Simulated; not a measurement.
# Na6N: one candidate of a structure search, part 2 of 4

Aim: relax a trial structure of Na6N and see where it ends.

DFT PBE, scalar-relativistic, plane waves, PAW.

## 3. Rough relaxation on the coarse mesh

Changes to input.yaml since step 2:

```diff
@@ -26 +26,6 @@
   eigenvalues: true
+relax:
+  adjacent_minimum: "off"
+  f_tol: 0.04
+  max_steps: 70
+  cell: { stress_tol: 0.4 }
```

Launch:

```
dft run input.yaml --threads 1 --pin off --max-ram 2048MiB --backend cpu --events-out ev --progress --plain --runs-dir out
```

What it wrote:

```text
Warning: RAYON_NUM_THREADS=1 ignored (pool sized by the plan → 1); use --threads N
Engine: dft, x86_64-unknown-linux-gnu
Pseudopotentials: kind: paw
Pseudopotential: Na, paw, valence charge 9, recommended cutoff 420 eV (normal), Na.paw
Pseudopotential: N, paw, valence charge 5, recommended cutoff 420 eV (normal), N.paw
Functional definition: PBE
  parameter kappa = 0.804
  parameter beta = 0.06672455060314922
  exchange = pbe_x(kappa = kappa, mu = beta*pi^2/3)
  correlation = pbe_c(beta = beta)
Crystal: 7 atoms, lattice volume = 127.156 Å³
Basis set: ecut = 420 eV, 2517 PW (Γ), exchange–correlation on 72×72×72 points (8 copies of the dense FFT grid, shifted against one another)
Bands: 37, of which v1, the nominal top of the filled ones, is band 30 counted from 1 (29 counted from 0)
Symmetry: 48 space group operations
Space group: Pm-3m (ITA 221), of the structure as read, at distance tolerance 5.0e-5 Å
k-points: 10 of 64
Non-local potential: Na, projectors of the file, l = 0: 3, l = 1: 2, l = 2: 1
Non-local potential: N, projectors of the file, l = 0: 2, l = 1: 2, l = 2: 1
PAW form: soft (Blöchl's): semilocal exchange-correlation on the pseudo side does not see the compensation charge
PAW one-centre angular grid: Na, 110 points (default); XC on 64 Gauss nodes
PAW one-centre angular grid: N, 110 points (default); XC on 64 Gauss nodes
Initial density: superposition of atomic densities (neutral atoms: chi_scale 0, normalization atom), corrected by the library's trained network
Initial wavefunctions: pseudopotential atomic-orbital guess
Functional: x = pbe(κ = 0.804, μ = 0.2195149727645171), c = pbe(β = 0.06672455060314922)
SCF iter   1: F=—  HF=-9290.630460 eV  |F-HF|=—  |Δ(HF+E_count)|=         —  Δρ=1.45e-1  dr2=7.45e1  ethr=1.77e-3  ⟨swp⟩=8.1  Hψ=1655  notcnv=0
preconditioner: auto → Resta (q_TF=auto, 2.401 Å⁻¹)  ε∞=4.5  [insulator: Δε(μ)=0.153 eV  Ē_g=5.821 eV  σ=0.100 eV  W_gap=0.56  n_scr=26 (ndim 8)  ℏωp=10.9 eV  f_vac=0.003  D(μ)=2.82/eV (n_scr^D=18)  ε∞_Penn≈4.5]
SCF iter   2: F=—  HF=-9289.818374 eV  |F-HF|=—  |Δ(HF+E_count)|=   8.12e-1  Δρ=1.86e-1  dr2=6.03e1  ethr=1.77e-3  ⟨swp⟩=3.9  Hψ=882  notcnv=0  defer=19
SCF iter   3: F=—  HF=-9280.676521 eV  |F-HF|=—  |Δ(HF+E_count)|=    9.14e0  Δρ=2.02e-2  dr2=8.90e-1  ethr=1.77e-3  ⟨swp⟩=3.9  Hψ=678  notcnv=0  defer=20
SCF iter   4: F=—  HF=-9280.524439 eV  |F-HF|=—  |Δ(HF+E_count)|=   1.52e-1  Δρ=9.21e-3  dr2=4.21e-1  ethr=1.51e-3  ⟨swp⟩=2.0  Hψ=527  notcnv=0  defer=20
SCF iter   5: F=—  HF=-9280.478274 eV  |F-HF|=—  |Δ(HF+E_count)|=   4.62e-2  Δρ=5.60e-3  dr2=5.05e-2  ethr=7.13e-4  ⟨swp⟩=2.0  Hψ=442  notcnv=0  defer=20
SCF iter   6: F=—  HF=-9280.517419 eV  |F-HF|=—  |Δ(HF+E_count)|=   3.91e-2  Δρ=1.51e-2  dr2=5.69e-1  ethr=8.57e-5  ⟨swp⟩=2.0  Hψ=512  notcnv=0  defer=21  recentre
SCF iter   7: F=—  HF=-9280.470320 eV  |F-HF|=—  |Δ(HF+E_count)|=   4.71e-2  Δρ=1.41e-3  dr2=4.54e-3  ethr=8.57e-5  ⟨swp⟩=2.0  Hψ=475  notcnv=0  defer=21
SCF iter   8: F=—  HF=-9280.469948 eV  |F-HF|=—  |Δ(HF+E_count)|=   3.72e-4  Δρ=4.84e-4  dr2=5.58e-4  ethr=7.70e-6  ⟨swp⟩=1.9  Hψ=383  notcnv=0  defer=21
SCF iter   9: F=—  HF=-9280.469911 eV  |F-HF|=—  |Δ(HF+E_count)|=   3.69e-5  Δρ=2.45e-4  dr2=1.55e-4  ethr=9.45e-7  ⟨swp⟩=1.1  Hψ=351  notcnv=0  defer=21
SCF iter  10: F=—  HF=-9280.469894 eV  |F-HF|=—  |Δ(HF+E_count)|=   1.71e-5  Δρ=6.80e-5  dr2=1.37e-5  ethr=2.62e-7  ⟨swp⟩=1.5  Hψ=356  notcnv=0  defer=21
SCF iter  11: F=—  HF=-9280.468396 eV  |F-HF|=—  |Δ(HF+E_count)|=   1.50e-3  Δρ=8.95e-6  dr2=5.61e-8  ethr=1.69e-10  ⟨swp⟩=9.8  Hψ=2083  notcnv=0
SCF iter  12: F=-9280.468396 eV  HF=-9280.468396 eV  |F-HF|=2.13e-10  |Δ(HF+E_count)|=   1.08e-7  Δρ=9.02e-7  dr2=9.34e-10  ethr=9.50e-11  ⟨swp⟩=2.0  Hψ=1320  notcnv=0
SCF 1 converged in 12 iterations: F = -9280.468396 eV  dr2 = 9.34e-10
relax step   1: F+E_penalty+E_count = -9280.46839606 eV  Δ(F+E_penalty+E_count) = +0.000e0 eV  max|allowed force component| = 5.336e0 eV/Å  Δτ_max = 0.0000 Å  P = +31.598 GPa  Ω = 127.156 Å³  (12 SCF iters, dr2 threshold 1.00e-7 eV, accepted)
Crystal: 7 atoms, lattice volume = 146.829 Å³
Basis set: ecut = 420 eV, 2897 PW (Γ), exchange–correlation on 72×72×72 points (8 copies of the dense FFT grid, shifted against one another)
Initial density: handed on by an earlier stage of this run
Initial wavefunctions: those handed on with the density
iter 1 solved again at ethr=2.00e-3 eV; its pass at ethr=3.10e-3 eV (dr2=1.18e0 eV) is discarded
SCF iter   1: F=—  HF=-9284.070082 eV  |F-HF|=—  |Δ(HF+E_count)|=         —  Δρ=1.96e-2  dr2=1.18e0  ethr=2.00e-3  ⟨swp⟩=1.0  Hψ=1898  notcnv=0
preconditioner: auto → Resta (q_TF=auto, 2.344 Å⁻¹)  ε∞=6.2  [insulator: Δε(μ)=0.308 eV  Ē_g=4.047 eV  σ=0.100 eV  W_gap=0.85  n_scr=26 (ndim 8)  ℏωp=9.2 eV  f_vac=0.000  D(μ)=1.47/eV (n_scr^D=6)  ε∞_Penn≈6.2]
SCF iter   2: F=—  HF=-9283.990948 eV  |F-HF|=—  |Δ(HF+E_count)|=   7.91e-2  Δρ=8.64e-3  dr2=2.32e-1  ethr=2.00e-3  ⟨swp⟩=1.1  Hψ=371  notcnv=0
SCF iter   3: F=—  HF=-9283.972511 eV  |F-HF|=—  |Δ(HF+E_count)|=   1.84e-2  Δρ=7.02e-4  dr2=5.92e-4  ethr=3.93e-4  ⟨swp⟩=1.3  Hψ=414  notcnv=0
SCF iter   4: F=—  HF=-9283.971730 eV  |F-HF|=—  |Δ(HF+E_count)|=   7.81e-4  Δρ=2.73e-4  dr2=1.49e-4  ethr=1.00e-6  ⟨swp⟩=2.9  Hψ=657  notcnv=0
SCF iter   5: F=—  HF=-9283.971739 eV  |F-HF|=—  |Δ(HF+E_count)|=   8.65e-6  Δρ=6.25e-5  dr2=6.31e-6  ethr=2.53e-7  ⟨swp⟩=2.0  Hψ=406  notcnv=0
SCF iter   6: F=-9283.971741 eV  HF=-9283.971741 eV  |F-HF|=9.85e-8  |Δ(HF+E_count)|=   2.32e-6  Δρ=1.20e-5  dr2=5.98e-7  ethr=1.19e-9  ⟨swp⟩=7.6  Hψ=1634  notcnv=0
SCF 2 converged in 6 iterations: F = -9283.971741 eV  dr2 = 5.98e-7
relax step   2: F+E_penalty+E_count = -9283.97174121 eV  Δ(F+E_penalty+E_count) = -3.503e0 eV  max|allowed force component| = 3.907e0 eV/Å  Δτ_max = 0.0121 Å  P = +20.925 GPa  Ω = 146.829 Å³  energy of the carried Pulay correction = -9.325e-3 eV  (6 SCF iters, dr2 threshold 7.00e-7 eV, accepted)
Crystal: 7 atoms, lattice volume = 168.514 Å³
Basis set: ecut = 420 eV, 3287 PW (Γ), exchange–correlation on 72×72×72 points (8 copies of the dense FFT grid, shifted against one another)
SCF iter   1: F=—  HF=-9287.560765 eV  |F-HF|=—  |Δ(HF+E_count)|=         —  Δρ=2.31e-2  dr2=2.00e0  ethr=3.10e-3  ⟨swp⟩=6.4  Hψ=1493  notcnv=0
preconditioner: auto → Resta (q_TF=auto, 2.290 Å⁻¹)  ε∞=6.2  [insulator: Δε(μ)=0.261 eV  Ē_g=3.760 eV  σ=0.100 eV  W_gap=0.86  n_scr=32 (ndim 8)  ℏωp=8.6 eV  f_vac=0.001  D(μ)=1.59/eV (n_scr^D=6)  ε∞_Penn≈6.2]
SCF iter   2: F=—  HF=-9287.425802 eV  |F-HF|=—  |Δ(HF+E_count)|=   1.35e-1  Δρ=1.03e-2  dr2=3.93e-1  ethr=3.10e-3  ⟨swp⟩=1.0  Hψ=450  notcnv=0
SCF iter   3: F=—  HF=-9287.393904 eV  |F-HF|=—  |Δ(HF+E_count)|=   3.19e-2  Δρ=7.43e-4  dr2=6.38e-4  ethr=6.65e-4  ⟨swp⟩=1.9  Hψ=381  notcnv=0  defer=4
SCF iter   4: F=—  HF=-9287.393055 eV  |F-HF|=—  |Δ(HF+E_count)|=   8.49e-4  Δρ=2.92e-4  dr2=1.65e-4  ethr=1.08e-6  ⟨swp⟩=2.0  Hψ=650  notcnv=0  defer=18
SCF iter   5: F=—  HF=-9287.393078 eV  |F-HF|=—  |Δ(HF+E_count)|=   2.27e-5  Δρ=5.69e-5  dr2=5.73e-6  ethr=2.80e-7  ⟨swp⟩=2.9  Hψ=614  notcnv=0  defer=18
SCF iter   6: F=-9287.393084 eV  HF=-9287.393084 eV  |F-HF|=2.73e-7  |Δ(HF+E_count)|=   6.02e-6  Δρ=1.36e-5  dr2=4.18e-7  ethr=1.19e-9  ⟨swp⟩=9.0  Hψ=1460  notcnv=0
SCF 3 converged in 6 iterations: F = -9287.393084 eV  dr2 = 4.18e-7
relax step   3: F+E_penalty+E_count = -9287.39308421 eV  Δ(F+E_penalty+E_count) = -3.421e0 eV  max|allowed force component| = 9.340e-1 eV/Å  Δτ_max = 0.0839 Å  P = +11.954 GPa  Ω = 168.514 Å³  energy of the carried Pulay correction = -1.818e-2 eV  (6 SCF iters, dr2 threshold 7.00e-7 eV, accepted)
[... from here on, the SCF cycles and remarks between the steps are left out ...]
relax step   4: F+E_penalty+E_count = -9288.82014844 eV  Δ(F+E_penalty+E_count) = -1.427e0 eV  max|allowed force component| = 1.349e-1 eV/Å  Δτ_max = 0.0213 Å  P = +6.437 GPa  Ω = 192.588 Å³  energy of the carried Pulay correction = -2.663e-2 eV  (7 SCF iters, dr2 threshold 7.00e-7 eV, accepted)
relax step   5: F+E_penalty+E_count = -9289.45822692 eV  Δ(F+E_penalty+E_count) = -6.381e-1 eV  max|allowed force component| = 1.081e-1 eV/Å  Δτ_max = 0.0029 Å  P = +1.713 GPa  Ω = 218.156 Å³  energy of the carried Pulay correction = -3.436e-2 eV  (7 SCF iters, dr2 threshold 7.00e-7 eV, accepted)
relax step   6: F+E_penalty+E_count = -9289.50869796 eV  Δ(F+E_penalty+E_count) = -5.047e-2 eV  max|allowed force component| = 9.652e-2 eV/Å  Δτ_max = 0.0045 Å  P = -0.287 GPa  Ω = 229.388 Å³  energy of the carried Pulay correction = -3.742e-2 eV  (7 SCF iters, dr2 threshold 7.00e-7 eV, accepted)
relax step   7: F+E_penalty+E_count = -9289.51162186 eV  Δ(F+E_penalty+E_count) = -2.924e-3 eV  max|allowed force component| = 4.683e-2 eV/Å  Δτ_max = 0.0023 Å  P = -0.007 GPa  Ω = 227.953 Å³  energy of the carried Pulay correction = -3.704e-2 eV  (5 SCF iters, dr2 threshold 5.82e-7 eV, accepted)
relax step   8: F+E_penalty+E_count = -9289.51206409 eV  Δ(F+E_penalty+E_count) = -4.422e-4 eV  max|allowed force component| = 4.502e-4 eV/Å  Δτ_max = 0.0028 Å  P = -0.001 GPa  Ω = 228.040 Å³  energy of the carried Pulay correction = -3.706e-2 eV  (4 SCF iters, dr2 threshold 1.37e-7 eV, accepted)
relax step   9: F+E_penalty+E_count = -9290.47550815 eV  Δ(F+E_penalty+E_count) = -9.634e-1 eV  max|allowed force component| = 3.255e-3 eV/Å  Δτ_max = 0.0000 Å  P = +4.870 GPa  Ω = 228.040 Å³  stress off target by 4.87e0 GPa  SCF on the basis re-selected at this cell (its energy is not comparable with the rows above)  (9 SCF iters)
relax step  10: F+E_penalty+E_count = -9291.20577064 eV  Δ(F+E_penalty+E_count) = -7.303e-1 eV  max|allowed force component| = 1.755e-2 eV/Å  Δτ_max = 0.0132 Å  P = +3.362 GPa  Ω = 257.369 Å³  energy of the carried Pulay correction = -1.303e-2 eV  (7 SCF iters, dr2 threshold 7.00e-7 eV, accepted)
relax step  11: F+E_penalty+E_count = -9291.71652610 eV  Δ(F+E_penalty+E_count) = -5.108e-1 eV  max|allowed force component| = 1.664e-2 eV/Å  Δτ_max = 0.0096 Å  P = +2.154 GPa  Ω = 288.298 Å³  energy of the carried Pulay correction = -2.963e-2 eV  (7 SCF iters, dr2 threshold 7.00e-7 eV, accepted)
relax step  12: F+E_penalty+E_count = -9292.03689067 eV  Δ(F+E_penalty+E_count) = -3.204e-1 eV  max|allowed force component| = 1.502e-2 eV/Å  Δτ_max = 0.0120 Å  P = +1.070 GPa  Ω = 321.599 Å³  energy of the carried Pulay correction = -4.448e-2 eV  (7 SCF iters, dr2 threshold 7.00e-7 eV, accepted)
relax step  13: F+E_penalty+E_count = -9292.13445501 eV  Δ(F+E_penalty+E_count) = -9.756e-2 eV  max|allowed force component| = 1.281e-3 eV/Å  Δτ_max = 0.0128 Å  P = -0.101 GPa  Ω = 357.370 Å³  energy of the carried Pulay correction = -5.781e-2 eV  (9 SCF iters, dr2 threshold 7.00e-7 eV, accepted)
relax step  14: F+E_penalty+E_count = -9292.47520412 eV  Δ(F+E_penalty+E_count) = -3.407e-1 eV  max|allowed force component| = 2.771e-4 eV/Å  Δτ_max = 0.0000 Å  P = +1.106 GPa  Ω = 357.370 Å³  stress off target by 1.11e0 GPa  SCF on the basis re-selected at this cell (its energy is not comparable with the rows above)  (11 SCF iters)
relax step  15: F+E_penalty+E_count = -9292.68108994 eV  Δ(F+E_penalty+E_count) = -2.059e-1 eV  max|allowed force component| = 1.002e-2 eV/Å  Δτ_max = 0.0119 Å  P = +0.719 GPa  Ω = 395.765 Å³  energy of the carried Pulay correction = -9.856e-3 eV  (9 SCF iters, dr2 threshold 7.00e-7 eV, accepted)
relax step  16: F+E_penalty+E_count = -9292.80274354 eV  Δ(F+E_penalty+E_count) = -1.217e-1 eV  max|allowed force component| = 1.675e-2 eV/Å  Δτ_max = 0.0062 Å  P = +0.323 GPa  Ω = 437.833 Å³  energy of the carried Pulay correction = -2.390e-2 eV  (9 SCF iters, dr2 threshold 7.00e-7 eV, accepted)
relax step  17: F+E_penalty+E_count = -9292.81985199 eV  Δ(F+E_penalty+E_count) = -1.711e-2 eV  max|allowed force component| = 1.029e-1 eV/Å  Δτ_max = 0.0302 Å  P = -0.012 GPa  Ω = 481.082 Å³  energy of the carried Pulay correction = -3.617e-2 eV  (12 SCF iters, accepted)
relax step  18: F+E_penalty+E_count = -9292.83116302 eV  Δ(F+E_penalty+E_count) = -1.131e-2 eV  max|allowed force component| = 7.375e-3 eV/Å  Δτ_max = 0.0211 Å  P = +0.006 GPa  Ω = 474.841 Å³  energy of the carried Pulay correction = -3.451e-2 eV  (6 SCF iters, dr2 threshold 6.62e-7 eV, accepted)
Basis set: ecut = 420 eV, 9171 PW (Γ), exchange–correlation on 108×108×108 points (8 copies of the dense FFT grid, shifted against one another)
iter 1 solved again at ethr=6.76e-4 eV; its pass at ethr=3.10e-3 eV (dr2=3.99e-1 eV) is discarded
SCF iter   1: F=—  HF=-9292.797781 eV  |F-HF|=—  |Δ(HF+E_count)|=         —  Δρ=4.58e-3  dr2=2.72e-1  ethr=6.76e-4  ⟨swp⟩=1.0  Hψ=2158  notcnv=0
eigensolver tolerance schedule: the retry pair's looser diagonalisation over-reported the residual by 0.46 of it (diagonalisation noise at 0.15 of the residual, at the tolerance the schedule requests for it); recorded, not acted on — ethr = c·dr2/N_el stays at c = 1.0e-1
preconditioner: auto → LDOS  [metal: Δε(μ)=0.008 eV  Ē_g=2.012 eV  σ=0.100 eV  W_gap=0.05  n_scr=56 (ndim 8)  ℏωp=5.1 eV  f_vac=0.366  D(μ)=26.47/eV (n_scr^D=250)  β→1.0]
SCF iter   2: F=—  HF=-9292.909793 eV  |F-HF|=—  |Δ(HF+E_count)|=   1.12e-1  Δρ=2.49e-3  dr2=8.67e-2  ethr=4.62e-4  ⟨swp⟩=2.0  Hψ=415  notcnv=0
SCF iter   3: F=—  HF=-9292.908935 eV  |F-HF|=—  |Δ(HF+E_count)|=   8.59e-4  Δρ=1.15e-3  dr2=1.85e-2  ethr=1.47e-4  ⟨swp⟩=1.0  Hψ=370  notcnv=0
SCF iter   4: F=—  HF=-9292.909131 eV  |F-HF|=—  |Δ(HF+E_count)|=   1.97e-4  Δρ=3.36e-4  dr2=1.58e-3  ethr=3.14e-5  ⟨swp⟩=1.0  Hψ=370  notcnv=0
SCF iter   5: F=—  HF=-9292.909746 eV  |F-HF|=—  |Δ(HF+E_count)|=   6.15e-4  Δρ=1.58e-5  dr2=1.90e-6  ethr=2.67e-6  ⟨swp⟩=1.0  Hψ=370  notcnv=0
SCF iter   6: F=—  HF=-9292.909888 eV  |F-HF|=—  |Δ(HF+E_count)|=   1.42e-4  Δρ=4.19e-5  dr2=2.30e-5  ethr=3.22e-9  ⟨swp⟩=2.3  Hψ=434  notcnv=0
SCF iter   7: F=—  HF=-9292.909888 eV  |F-HF|=—  |Δ(HF+E_count)|=   2.64e-7  Δρ=6.18e-6  dr2=4.96e-7  ethr=3.22e-9  ⟨swp⟩=2.0  Hψ=413  notcnv=0
SCF iter   8: F=—  HF=-9292.909888 eV  |F-HF|=—  |Δ(HF+E_count)|=   6.80e-8  Δρ=2.01e-6  dr2=4.61e-8  ethr=8.41e-10  ⟨swp⟩=1.0  Hψ=370  notcnv=0
SCF iter   9: F=—  HF=-9292.909888 eV  |F-HF|=—  |Δ(HF+E_count)|=   2.25e-9  Δρ=6.91e-7  dr2=6.55e-9  ethr=7.81e-11  ⟨swp⟩=1.0  Hψ=370  notcnv=0
SCF iter  10: F=-9292.909888 eV  HF=-9292.909888 eV  |F-HF|=9.09e-12  |Δ(HF+E_count)|=  1.64e-11  Δρ=3.48e-8  dr2=7.52e-12  ethr=7.59e-12  ⟨swp⟩=5.0  Hψ=930  notcnv=0
SCF 19 converged in 10 iterations: F = -9292.909888 eV  dr2 = 7.52e-12
relax step  19: F+E_penalty+E_count = -9292.90988787 eV  Δ(F+E_penalty+E_count) = -7.872e-2 eV  max|allowed force component| = 7.497e-3 eV/Å  Δτ_max = 0.0000 Å  P = +0.224 GPa  Ω = 474.841 Å³  stress off target by 2.24e-1 GPa  SCF on the basis re-selected at this cell (its energy is not comparable with the rows above)  (10 SCF iters)
basis re-selected at this cell: Δ(F+E_penalty+E_count) = -7.872e-2 eV, ΔP = +0.219 GPa vs the last step (what re-selecting the basis moved, of the pressure what is left beyond the Pulay correction that the steps carried, after the strain that the cell walked since its last selection, with what the two solves' SCF thresholds leave and, on support functions, any second-order correction that the steps lacked; it is no measure of the basis error at this ecutwfc). The dense FFT grid was sized anew with the basis: this SCF ran on 54×54×54 points, the steps before it on 48×48×48, so part of this shift can come from that change (see relax.cell in the input reference). This SCF's stress stands 2.24e-1 GPa from its target on what of the cell is left free (relax.cell.stress_tol is 4.00e-1 GPa) and its largest allowed force component is 7.50e-3 eV/Å (relax.f_tol is 4.00e-2 eV/Å): within both
SCF converged after 10 iterations
Free energy (F): -9292.909888 eV
Harris-Foulkes:  -9292.909888 eV  (|F-HF|=9.09e-12)
Internal energy: -9292.775648 eV  (E = F + TS)
E sigma→0 (E₀):  -9292.842768 eV
Entropy (-TS):   -0.134240 eV (-19.177 meV/atom)
Fermi energy:    -1.102857 eV
--- Per-component energies (eV) ---
  E_band       = -1645.323846
  E_kinetic    = 839.147864
  E_local      = -11348.551077  (includes V_loc(G=0)·N_el)
  E_nonlocal   = 738.691139
  E_hartree    = 4372.527161
  E_xc         = -283.278858
  E_vxc        = -362.493709  (∫ρ·V_xc dr)
  E_paw        = -1704.763906  (= ΣΔE_a)
  E_vpaw       = -257.172177  (= ΣTr[D̂ρ^β])
  E_aug_tail   = -0.000116  (compensation charges beyond the density's cutoff)
  E_ewald      = -1906.547855
  E_smearing   = -0.134240  (= −TS)
  E_closure    = -0.000000  (closes the sum)
  Σ components = -9292.909888   (vs F -9292.909888, Δ=0.00e0)
--- Forces (eV/Å), atoms counted from 1 ---
  atom   1  Na     0.00000000     0.00000000    -0.00749714
  atom   2  Na    -0.00000000    -0.00000000     0.00749714
  atom   3  Na    -0.00749714    -0.00000000    -0.00000000
  atom   4  Na     0.00749714     0.00000000     0.00000000
  atom   5  Na    -0.00000000    -0.00749714    -0.00000000
  atom   6  Na     0.00000000     0.00749714     0.00000000
  atom   7  N      0.00000000    -0.00000000    -0.00000000
  max |Σ_I F_I| component: 1.10e-17 eV/Å
--- Stress (GPa, compression-positive) ---
        0.224296      -0.000000       0.000000
       -0.000000       0.224296      -0.000000
        0.000000      -0.000000       0.224296
  P = ⅓ Tr σ = 0.2243 GPa (2.243 kbar)
--- Band table (eV; the first three rows and the last of 10) ---
  k-point 0: bands = ["-54.5115", "-54.5078", "-54.5078", "-54.5038", "-54.5038", "-54.5038", "-26.5034", "-26.4617", "-26.4617", "-26.4385", "-26.4385", "-26.4385", "-26.4337", "-26.4337", "-26.4337", "-26.4257", "-26.4257", "-26.4257", "-26.4068", "-26.4068", "-26.4068", "-26.3978", "-26.3978", "-26.3978", "-12.3681", "-3.2575", "-1.1685", "-1.1685", "-1.1685", "-0.3901", "-0.3901", "-0.3901", "-0.3864", "-0.3864", "0.0605", "2.0288", "2.0288"]
  k-point 1: bands = ["-54.5112", "-54.5084", "-54.5078", "-54.5038", "-54.5038", "-54.5036", "-26.4998", "-26.4706", "-26.4617", "-26.4384", "-26.4384", "-26.4351", "-26.4351", "-26.4337", "-26.4316", "-26.4257", "-26.4233", "-26.4233", "-26.4084", "-26.4084", "-26.4068", "-26.3994", "-26.3973", "-26.3973", "-12.3680", "-3.1760", "-1.3549", "-1.1558", "-1.1558", "-1.0859", "-0.3463", "-0.3427", "-0.3427", "-0.0198", "0.9178", "1.4536", "1.4536"]
  k-point 2: bands = ["-54.5107", "-54.5090", "-54.5078", "-54.5038", "-54.5038", "-54.5034", "-26.4939", "-26.4800", "-26.4617", "-26.4383", "-26.4383", "-26.4361", "-26.4361", "-26.4337", "-26.4260", "-26.4257", "-26.4209", "-26.4209", "-26.4102", "-26.4102", "-26.4068", "-26.4015", "-26.3969", "-26.3969", "-12.3680", "-3.0732", "-1.6945", "-1.1510", "-1.1432", "-1.1432", "-0.3022", "-0.2838", "-0.2838", "0.0722", "1.1340", "1.1340", "1.7106"]
  k-point 9: bands = ["-54.5090", "-54.5090", "-54.5090", "-54.5062", "-54.5026", "-54.5026", "-26.4794", "-26.4794", "-26.4794", "-26.4417", "-26.4417", "-26.4417", "-26.4340", "-26.4186", "-26.4186", "-26.4186", "-26.4177", "-26.4177", "-26.4177", "-26.4148", "-26.4148", "-26.4148", "-26.3918", "-26.3918", "-12.3680", "-2.6199", "-1.4741", "-1.4741", "-1.4741", "-1.1818", "-1.1818", "-1.1818", "0.4431", "0.4431", "0.4431", "2.2573", "2.2573"]
--- Relaxed structure (16 steps of the walk, 16 accepted, 3 SCFs on fresh bases) ---
  F+E_penalty+E_count = -9292.90988787 eV   max|allowed force component| = 7.497e-3 eV/Å   (the final SCF, on the basis selected at the relaxed cell)
  cell:  # Å, volume = 474.8411 Å³
    - [7.801583663244162, -8.735020154670363e-33, 1.923923767361832e-33]
    - [-1.361404268045136e-32, 7.801583663244162, -5.1358131850326295e-34]
    - [4.6844233543168694e-33, -5.1358131850326295e-34, 7.801583663244162]
  atoms:
    - { symbol: Na, position: [4.558569591169822e-19, 2.587296254447749e-19, 0.30652314744861503] }
    - { symbol: Na, position: [4.558569591169818e-19, 2.5872962544477503e-19, 0.6934768525513851] }
    - { symbol: Na, position: [0.30652314744861503, 2.587296254447759e-19, 1.2320458354512722e-20] }
    - { symbol: Na, position: [0.693476852551385, 2.5872962544477657e-19, 1.2320458354512803e-20] }
    - { symbol: Na, position: [4.558569591169834e-19, 0.30652314744861503, 1.2320458354512585e-20] }
    - { symbol: Na, position: [4.558569591169853e-19, 0.6934768525513851, 1.2320458354512901e-20] }
    - { symbol: N, position: [0.5, 0.5, 0.5] }
```

It took 70 s on 1 thread of Intel Xeon Platinum 8488C (Sapphire Rapids), shared host; peak memory 0.65 GiB.

Relaxation path:

| step | energy from step 1 (eV/cell) | largest force component (eV/Å) | pressure (GPa) | volume (Å³) |
| --- | --- | --- | --- | --- |
| 1 | 0.0000 | 5.3360 | 31.60 | 127.16 |
| 2 | -3.5033 | 3.9074 | 20.92 | 146.83 |
| 3 | -6.9247 | 0.9340 | 11.95 | 168.51 |
| 4 | -8.3518 | 0.1349 | 6.44 | 192.59 |
| 5 | -8.9898 | 0.1081 | 1.71 | 218.16 |
| 6 | -9.0403 | 0.0965 | -0.29 | 229.39 |
| 7 | -9.0432 | 0.0468 | -0.01 | 227.95 |
| 8 | -9.0437 | 0.0004 | 0.00 | 228.04 |
| 9 | -10.0071 | 0.0033 | 4.87 | 228.04 |
| 10 | -10.7374 | 0.0176 | 3.36 | 257.37 |
| 11 | -11.2481 | 0.0166 | 2.15 | 288.30 |
| 12 | -11.5685 | 0.0150 | 1.07 | 321.60 |
| 13 | -11.6661 | 0.0013 | -0.10 | 357.37 |
| 14 | -12.0068 | 0.0003 | 1.11 | 357.37 |
| 15 | -12.2127 | 0.0100 | 0.72 | 395.77 |
| 16 | -12.3343 | 0.0167 | 0.32 | 437.83 |
| 17 | -12.3515 | 0.1029 | -0.01 | 481.08 |
| 18 | -12.3628 | 0.0074 | 0.01 | 474.84 |
| 19 | -12.4415 | 0.0075 | 0.22 | 474.84 |

Step 1 is the start. Steps 9, 14, 19 each repeat the geometry before them on a plane-wave basis chosen anew, so the energy can jump there without any move.

|  | before | after | change |
| --- | --- | --- | --- |
| a (Å) | 5.029 | 7.802 | +55.1 % |
| b (Å) | 5.029 | 7.802 | +55.1 % |
| c (Å) | 5.029 | 7.802 | +55.1 % |
| volume (Å³/atom) | 18.17 | 67.83 | +273.4 % |
| shortest distance (Å) | 2.017 | 3.019 | +49.6 % |
| space group (0.01 Å) | Pm-3m | Pm-3m | same |

The run keeps the 48 symmetry operations of the start, so it could not have lowered the symmetry.

[end of part 2 of 4]
